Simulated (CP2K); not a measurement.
# C2H8Si2 (SMILES C=C([SiH3])[SiH3]) at PM6

Aim: the energy change on altering one bond length of C2H8Si2 at PM6, from 2 runs. 

The calculation is run with CP2K 2026.2.

1 further run of the same task is left out (set aside as unsound or not needed).

## Step 1: Starting point

The species is C2H8Si2 (12 atoms), meant as a singlet with charge 0. As SMILES, `C=C([SiH3])[SiH3]`. The shape is that of a GFN2-xTB optimisation.

Bond lengths: C1–C2 1.330 Å, C2–Si3 1.890 Å, C2–Si4 1.890 Å, C1–H5 1.081 Å, C1–H6 1.081 Å, Si3–H7 1.466 Å, Si3–H8 1.465 Å, Si3–H9 1.465 Å, Si4–H10 1.465 Å, Si4–H11 1.466 Å, Si4–H12 1.466 Å. Some angles: C1–C2–Si3 120.8°, C1–C2–Si4 120.8°, Si3–C2–Si4 118.4°, C2–C1–H5 122.5°, C2–C1–H6 122.5°, C2–Si3–H7 109.1°, C2–Si3–H8 109.2°, C2–Si3–H9 109.9°, C2–Si4–H10 110.0°, C2–Si4–H11 109.1°.

## Step 2: Energy and forces at PM6

File molecule.xyz:

```xyz
12

C     -0.417660     1.619430    -0.047190
C     -0.085930     0.331880    -0.010370
Si    -0.368300    -0.694780     1.551040
Si     0.678620    -0.514950    -1.517020
H     -0.267810     2.233390    -0.924640
H     -0.855440     2.131310     0.798830
H      0.917580    -1.222800     2.015640
H     -1.267900    -1.809040     1.239860
H     -0.961080     0.141620     2.597530
H      0.818500     0.446610    -2.613560
H     -0.187230    -1.620390    -1.937160
H      1.996670    -1.042280    -1.152970
```

File run.inp:

```
&GLOBAL
  PROJECT_NAME run
  RUN_TYPE ENERGY_FORCE
  PRINT_LEVEL MEDIUM
&END GLOBAL

&FORCE_EVAL
  METHOD QUICKSTEP
  &DFT
    &QS
      METHOD PM6
      EPS_DEFAULT 1.0E-10
      &SE
        &COULOMB
          CUTOFF [angstrom] 50
          RC_RANGE [angstrom] 0
        &END COULOMB
        &EXCHANGE
          CUTOFF [angstrom] 50
          RC_RANGE [angstrom] 0
        &END EXCHANGE
      &END SE
    &END QS
    &POISSON
      PERIODIC NONE
      POISSON_SOLVER ANALYTIC
    &END POISSON
    ! SCF settings
    &SCF
      SCF_GUESS ATOMIC
      EPS_SCF 1.0E-07
      MAX_SCF 80
      &DIAGONALIZATION
        ALGORITHM STANDARD
      &END DIAGONALIZATION
      &MIXING
        METHOD DIRECT_P_MIXING
        ALPHA 0.4
      &END MIXING
    &END SCF
    &PRINT
      &MOMENTS
        PERIODIC F
        REFERENCE COM
        MAX_MOMENT 1
      &END MOMENTS
      &MO ON
        ENERGIES T
        OCCUPATION_NUMBERS T
        NDIGITS 6
        &EACH
          QS_SCF 0
        &END EACH
        ADD_LAST NUMERIC
      &END MO
      &HIRSHFELD OFF
      &END HIRSHFELD
    &END PRINT
  &END DFT
  &SUBSYS
    &CELL
      ABC 19.3 20 21.2
      PERIODIC NONE
    &END CELL
    &TOPOLOGY
      COORD_FILE_NAME molecule.xyz
      COORD_FILE_FORMAT XYZ
      &CENTER_COORDINATES
      &END CENTER_COORDINATES
    &END TOPOLOGY
  &END SUBSYS
  &PRINT
    &FORCES ON
    &END FORCES
  &END PRINT
&END FORCE_EVAL
```

Command:

```sh
$ OMP_NUM_THREADS=1 cp2k.psmp -i run.inp > run.out 2>&1
```

The program printed:

```text
CP2K| version string:                                       CP2K version 2026.2
 CP2K| Input file name                                                   run.inp

 GLOBAL| Basis set file name                                           BASIS_SET
 GLOBAL| Potential file name                                           POTENTIAL
 GLOBAL| Coordinate file name                                       molecule.xyz
 GLOBAL| Method name                                                        CP2K
 GLOBAL| Project name                                                        run
 GLOBAL| Run type                                                   ENERGY_FORCE
 GLOBAL| FFT library                                                       FFTW3
 GLOBAL| Diagonalization library                                       ScaLAPACK
 GLOBAL| Global print level                                               MEDIUM
 GLOBAL| Total number of message passing processes                             1
 GLOBAL| Number of threads for this process                                    1
 GLOBAL| CPU model name                                                  UNKNOWN

 CELL| Volume [angstrom^3]:                                          8183.200000
 CELL| Vector a [angstrom]:      19.300     0.000     0.000   |a| =    19.300000
 CELL| Vector b [angstrom]:       0.000    20.000     0.000   |b| =    20.000000
 CELL| Vector c [angstrom]:       0.000     0.000    21.200   |c| =    21.200000
 CELL| Angle (b,c), alpha [degree]:                                    90.000000
 CELL| Angle (a,c), beta  [degree]:                                    90.000000
 CELL| Angle (a,b), gamma [degree]:                                    90.000000
 CELL| Numerically orthorhombic:                                             YES
 CELL| Periodicity                                                          NONE

 GENERATE|  Preliminary Number of Bonds generated:                             0
 GENERATE|  Achieved consistency in connectivity generation.

                                   2008 - 2015

 SEMIEMPIRICAL|                             Coulomb Integral cutoff/taper values
 SEMIEMPIRICAL| Cutoff [a.u.]                                             94.486
 SEMIEMPIRICAL| Taper  [a.u.]                                             94.486
 SEMIEMPIRICAL| Range  [a.u.]                                              0.000

 SEMIEMPIRICAL|                            Exchange Integral cutoff/taper values
 SEMIEMPIRICAL| Cutoff [a.u.]                                             94.486
 SEMIEMPIRICAL| Taper  [a.u.]                                             94.486
 SEMIEMPIRICAL| Range  [a.u.]                                              0.000

 ATOMIC KIND INFORMATION

  1. Atomic kind: C                                     Number of atoms:       2

     Orbital Basis Set                                             Carbon_STO-6G

       Number of orbital shell sets:                                           2
       Number of orbital shells:                                               2
       Number of primitive Cartesian functions:                               12
       Number of Cartesian basis functions:                                    4
       Number of spherical basis functions:                                    4
       Norm type:                                                              2

     AE Potential information for                                         Carbon
       Gaussian exponent of the core charge distribution:               3.373250
       Electronic configuration (s p d ...):                       2   2   0   0

  2. Atomic kind: Si                                    Number of atoms:       2

     Orbital Basis Set                                            Silicon_STO-6G

       Number of orbital shell sets:                                           3
       Number of orbital shells:                                               3
       Number of primitive Cartesian functions:                               18
       Number of Cartesian basis functions:                                   10
       Number of spherical basis functions:                                    9
       Norm type:                                                              2

     AE Potential information for                                        Silicon
       Gaussian exponent of the core charge distribution:               1.623245
       Electronic configuration (s p d ...):                       2   2   0   0

  3. Atomic kind: H                                     Number of atoms:       8

     Orbital Basis Set                                           Hydrogen_STO-6G

       Number of orbital shell sets:                                           1
       Number of orbital shells:                                               1
       Number of primitive Cartesian functions:                                6
       Number of Cartesian basis functions:                                    1
       Number of spherical basis functions:                                    1
       Norm type:                                                              2

     AE Potential information for                                       Hydrogen
       Gaussian exponent of the core charge distribution:              12.500000
       Electronic configuration (s p d ...):                       1   0   0   0

 MOLECULE KIND INFORMATION

 All atoms are their own molecule, skipping detailed information

 TOTAL NUMBERS AND MAXIMUM NUMBERS

  Total number of            - Atomic kinds:                                   3
                             - Atoms:                                         12
                             - Shell sets:                                    18
                             - Shells:                                        18
                             - Primitive Cartesian functions:                108
                             - Cartesian basis functions:                     36
                             - Spherical basis functions:                     34

  Maximum angular momentum of the orbital basis functions:                     2

 MODULE QUICKSTEP: ATOMIC COORDINATES IN ANGSTROM

   Atom Kind Element         X             Y             Z       Z(eff)     Mass
      1    1 C     6      8.867955     11.407255     10.560825   4.0000  12.0107
      2    1 C     6      9.199685     10.119705     10.597645   4.0000  12.0107
      3    2 Si   14      8.917315      9.093045     12.159055   4.0000  28.0855
      4    2 Si   14      9.964235      9.272875      9.090995   4.0000  28.0855
      5    3 H     1      9.017805     12.021215      9.683375   1.0000   1.0079
      6    3 H     1      8.430175     11.919135     11.406845   1.0000   1.0079
      7    3 H     1     10.203195      8.565025     12.623655   1.0000   1.0079
      8    3 H     1      8.017715      7.978785     11.847875   1.0000   1.0079
      9    3 H     1      8.324535      9.929445     13.205545   1.0000   1.0079
     10    3 H     1     10.104115     10.234435      7.994455   1.0000   1.0079
     11    3 H     1      9.098385      8.167435      8.670855   1.0000   1.0079
     12    3 H     1     11.282285      8.745545      9.455045   1.0000   1.0079

 SCF PARAMETERS         Density guess:                                    ATOMIC
                        --------------------------------------------------------
                        max_scf:                                              80
                        max_scf_history:                                       0
                        max_diis:                                              4
                        --------------------------------------------------------
                        eps_scf:                                        1.00E-07
                        eps_scf_history:                                0.00E+00
                        eps_diis:                                       1.00E-01
                        eps_eigval:                                     1.00E-05
                        --------------------------------------------------------
                        level_shift [a.u.]:                             0.000000
                        --------------------------------------------------------
                        Mixing method:                           DIRECT_P_MIXING
                        --------------------------------------------------------
                        No outer SCF

 PW_GRID| Information for grid number                                          1
 PW_GRID| Cutoff [a.u.]                                                      1.0
 PW_GRID| spherical cutoff:                                                   NO
 PW_GRID|   Bounds   1             -9       8                Points:          18
 PW_GRID|   Bounds   2             -9       8                Points:          18
 PW_GRID|   Bounds   3            -10       9                Points:          20
 PW_GRID| Volume element (a.u.^3)   8.522         Volume (a.u.^3)     55222.9716
 PW_GRID| Grid span                                                    FULLSPACE

 POISSON| Solver                                                        ANALYTIC
 POISSON| Periodicity                                                       NONE

 Extrapolation method: initial_guess

 Number of electrons:                                                         24
 Number of occupied orbitals:                                                 12
 Number of molecular orbitals:                                                12

 Number of orbital functions:                                                 34
 Number of independent orbital functions:                                     34

 SCF WAVEFUNCTION OPTIMIZATION

  Step     Update method      Time    Convergence         Total energy    Change
  ------------------------------------------------------------------------------
     1 P_Mix/Diag. 0.40E+00    0.0     0.74682584       -12.0141710108 -1.20E+01
     2 P_Mix/Diag. 0.40E+00    0.0     0.46600211       -14.0479128393 -2.03E+00
     3 P_Mix/Diag. 0.40E+00    0.0     0.28290037       -15.5746252471 -1.53E+00
     4 P_Mix/Diag. 0.40E+00    0.0     0.17059414       -16.6064830002 -1.03E+00
     5 P_Mix/Diag. 0.40E+00    0.0     0.10252395       -17.2697485161 -6.63E-01
     6 P_Mix/Diag. 0.40E+00    0.0     0.06144220       -17.6849516564 -4.15E-01
     7 DIIS/Diag.  0.41E-02    0.0     0.08542758       -17.9411022827 -2.56E-01
     8 DIIS/Diag.  0.14E-02    0.0     0.01269936       -18.3419425136 -4.01E-01
     9 DIIS/Diag.  0.15E-02    0.0     0.01888671       -18.3418615246  8.10E-05
    10 DIIS/Diag.  0.10E-02    0.0     0.01076232       -18.3418678965 -6.37E-06
    11 DIIS/Diag.  0.29E-03    0.0     0.00169587       -18.3419583368 -9.04E-05
    12 DIIS/Diag.  0.43E-04    0.0     0.00017852       -18.3419632039 -4.87E-06
    13 DIIS/Diag.  0.23E-04    0.0     0.00017977       -18.3419632503 -4.65E-08
    14 DIIS/Diag.  0.79E-05    0.0     0.00007773       -18.3419632649 -1.46E-08
    15 DIIS/Diag.  0.25E-05    0.0     0.00001115       -18.3419632668 -1.85E-09
    16 DIIS/Diag.  0.40E-06    0.0     0.00000192       -18.3419632668 -5.20E-11
    17 DIIS/Diag.  0.10E-06    0.0     0.00000015       -18.3419632668 -1.63E-12
    18 DIIS/Diag.  0.70E-07    0.0     0.00000007       -18.3419632668 -8.53E-14

  *** SCF run converged in    18 steps ***

  Core-core repulsion energy [eV]:                           1274.93169552427707
  Core Hamiltonian energy [eV]:                              -750.16579758538398
  Two-electron integral energy [eV]:                        -2047.75220215032823
  Electronic energy [eV]:                                   -1774.04189866054799

  Total energy [eV]:                                         -499.11020313627108

  Atomic reference energy [eV]:                               499.53166218547454
  Heat of formation [kcal/mol]:                                 9.71907733338395

 MO| EIGENVALUES AND OCCUPATION NUMBERS
 MO|
 MO|  Index      Eigenvalue [a.u.]        Eigenvalue [eV]             Occupation
 MO|      1              -0.994873             -27.071860               2.000000
 MO|      2              -0.758523             -20.640460               2.000000
 MO|      3              -0.693948             -18.883286               2.000000
 MO|      4              -0.625168             -17.011677               2.000000
 MO|      5              -0.549809             -14.961071               2.000000
 MO|      6              -0.472590             -12.859835               2.000000
 MO|      7              -0.451178             -12.277181               2.000000
 MO|      8              -0.423557             -11.525575               2.000000
 MO|      9              -0.413075             -11.240354               2.000000
 MO|     10              -0.412678             -11.229553               2.000000
 MO|     11              -0.383497             -10.435483               2.000000
 MO|     12              -0.358959              -9.767767               2.000000
 MO| Sum:                                                              24.000000
 MO| E(Fermi):           -0.358959 a.u.         -9.767767 eV

 POPULATION ANALYSIS

  # Atom   Element   Kind        Atomic population                    Net charge
       1      C         1                 4.123553                     -0.123553
       2      C         1                 4.556336                     -0.556336
       3      Si        2                 3.775030                      0.224970
       4      Si        2                 3.775079                      0.224921
       5      H         3                 0.870386                      0.129614
       6      H         3                 0.870366                      0.129634
       7      H         3                 1.003385                     -0.003385
       8      H         3                 1.003394                     -0.003394
       9      H         3                 1.007871                     -0.007871
      10      H         3                 1.007832                     -0.007832
      11      H         3                 1.003402                     -0.003402
      12      H         3                 1.003367                     -0.003367
 # Total charge                          24.000000                     -0.000000

 SE_DIPOLE| Dipole type                                             non-periodic
 SE_DIPOLE| Moment [a.u.]           0.08680424      -0.32839691       0.01103536
 SE_DIPOLE| Moment [Debye]          0.22063434      -0.83470161       0.02804909
 SE_DIPOLE| Derivative [a.u.]       0.00000000       0.00000000       0.00000000

 ENERGY| Total FORCE_EVAL ( QS ) energy [hartree]            -18.341963266819182

 FORCES| Atomic forces [hartree/bohr]
 FORCES|   Atom     x               y               z               |f|
 FORCES|      1  1.25947436E-03 -4.17047843E-03  1.68076486E-04   4.35974950E-03
 FORCES|      2  3.98923545E-03 -1.62043872E-02  4.06881045E-04   1.66931638E-02
 FORCES|      3  4.31319599E-03  9.93478791E-03 -1.86865402E-02   2.15983901E-02
 FORCES|      4 -8.57778032E-03  7.67153834E-03  1.83275626E-02   2.16409419E-02
 FORCES|      5 -1.40383017E-03  6.18710583E-03 -8.57542772E-04   6.40206196E-03
 FORCES|      6 -1.86903103E-03  6.10570613E-03  4.49070318E-04   6.40113962E-03
 FORCES|      7  4.46514685E-03 -2.65845845E-03  3.17850529E-03   6.09161996E-03
 FORCES|      8 -3.78055275E-03 -4.76417399E-03  2.46473645E-04   6.08692715E-03
 FORCES|      9 -2.41061037E-03  2.14737273E-03  4.82682586E-03   5.80693550E-03
 FORCES|     10  1.03665511E-03  2.70549502E-03 -4.95711980E-03   5.74172395E-03
 FORCES|     11 -2.64312382E-03 -4.54357532E-03 -3.02851872E-03   6.06647392E-03
 FORCES|     12  5.62122069E-03 -2.41093252E-03 -7.36737650E-05   6.11687383E-03
 FORCES| Sum    -1.64798730E-16  5.20417043E-16 -4.85722573E-17
 FORCES| Total atomic force                                       5.48043597E-16

 MEMORY| Estimated peak process memory [MiB]                                 139

 -------------------------------------------------------------------------------
 ----                             MULTIGRID INFO                            ----
 -------------------------------------------------------------------------------
 total grid count     :          1332              cutoff [a.u.]            1.00

 -------------------------------------------------------------------------------
 -                                                                             -
 -                                T I M I N G                                  -
 -                                                                             -
 -------------------------------------------------------------------------------
 SUBROUTINE                       CALLS  ASD         SELF TIME        TOTAL TIME
                                MAXIMUM       AVERAGE  MAXIMUM  AVERAGE  MAXIMUM
 CP2K                                 1  1.0    0.003    0.003    0.041    0.041
 qs_forces                            1  2.0    0.000    0.000    0.032    0.032
 qs_energies                          1  3.0    0.000    0.000    0.030    0.030
 scf_env_do_scf                       1  4.0    0.000    0.000    0.028    0.028
 scf_env_do_scf_inner_loop           18  5.0    0.001    0.001    0.028    0.028
 qs_scf_new_mos                      18  6.0    0.000    0.000    0.018    0.018
 rebuild_ks_matrix                   19  6.8    0.000    0.000    0.009    0.009
 build_se_fock_matrix                19  7.8    0.000    0.000    0.009    0.009
 calculate_dm_sparse                 18  7.0    0.000    0.000    0.009    0.009
 cp_dbcsr_plus_fm_fm_t               18  8.0    0.000    0.000    0.008    0.008
 qs_ks_update_qs_env                 18  6.0    0.000    0.000    0.008    0.008
 dbcsr_multiply_generic              18  9.0    0.001    0.001    0.007    0.007
 build_fock_matrix_coulomb           19  8.8    0.002    0.002    0.006    0.006
 eigensolver_simple                  18  7.0    0.001    0.001    0.004    0.004
 qs_init_subsys                       1  2.0    0.001    0.001    0.003    0.003
 -------------------------------------------------------------------------------

 -------------------------------------------------------------------------------
```

Wall time 0.28 s (1 thread of Arm Neoverse V1, shared host).

(Continued in part 2 of 2.)
